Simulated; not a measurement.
Run this with the program's Python interface and show what comes out.

The script reads `cge.xyz`:
```text
2

Ge    0.00000    0.00000    0.00000
C     0.00000    0.00000    1.97000
```

Script `cge.py`:
```python
# -*- coding: utf-8 -*-
"""Scalar relativity in CGe(+)."""

from dataclasses import dataclass
import warnings

import dft as az
import numpy as np


@dataclass
class Options:
    functional: str = "b3lyp"
    charge: int = 1


settings = Options()


def main():
    warnings.simplefilter("ignore", az.DeckWarning)

    cge = az.Crystal.molecule_from_extxyz("cge.xyz")

    setup = (
        cge.calculation()
        .functional(settings.functional)
        .charge(settings.charge)
        .spin("collinear", total=3)
        .forces()
    )
    # a set contracted for a scalar-relativistic Hamiltonian goes with the relativistic run
    sets = {"none": "cc-pVTZ", "scalar": "cc-pVTZ-DK"}
    found = {kind: setup.basis(gaussian=basis).pseudopotentials(relativity=kind).run().report for kind, basis in sets.items()}
    for kind, each in found.items():
        dipole = 4.803205 * np.linalg.norm(each["charge_distribution"]["dipole_moment_e_ang"])
        print(f"{kind:7s} E = {each['free_energy_ev']:.4f} eV  dipole {dipole:.3f} D  largest force component {np.abs(each['forces_ev_ang']).max():.4f} eV/A")
    print(f"relativity lowers the total energy by {found['none']['free_energy_ev'] - found['scalar']['free_energy_ev']:.3f} eV")


if __name__ == "__main__":
    main()
```

Running `python cge.py` prints:
```text
none    E = -57543.5872 eV  dipole 0.476 D  largest force component 0.6448 eV/A
scalar  E = -58136.7488 eV  dipole 0.519 D  largest force component 0.6591 eV/A
relativity lowers the total energy by 593.162 eV
```

Notes:
- Total energies depend on the basis set; only differences at equal settings carry meaning.
- The geometry is a force-field or estimated start, not a minimum of this method. The basis set changes with the Hamiltonian (a set recontracted for scalar relativity), and most of the change in the total lies in the cores.
- The run takes the species as open-shell (spin multiplicity 4), which needn't be its ground state.
- An ion's dipole depends on the origin; the program takes it about the centre of nuclear charge.
- b3lyp holds the VWN-RPA fit, as in Gaussian; the form of ORCA and Turbomole is b3lyp5.
- The spin state was assumed, and another may lie lower.
- Run time: 5 s on 1 thread of Arm Neoverse V2, on a shared host, peak memory 0.21 GiB.
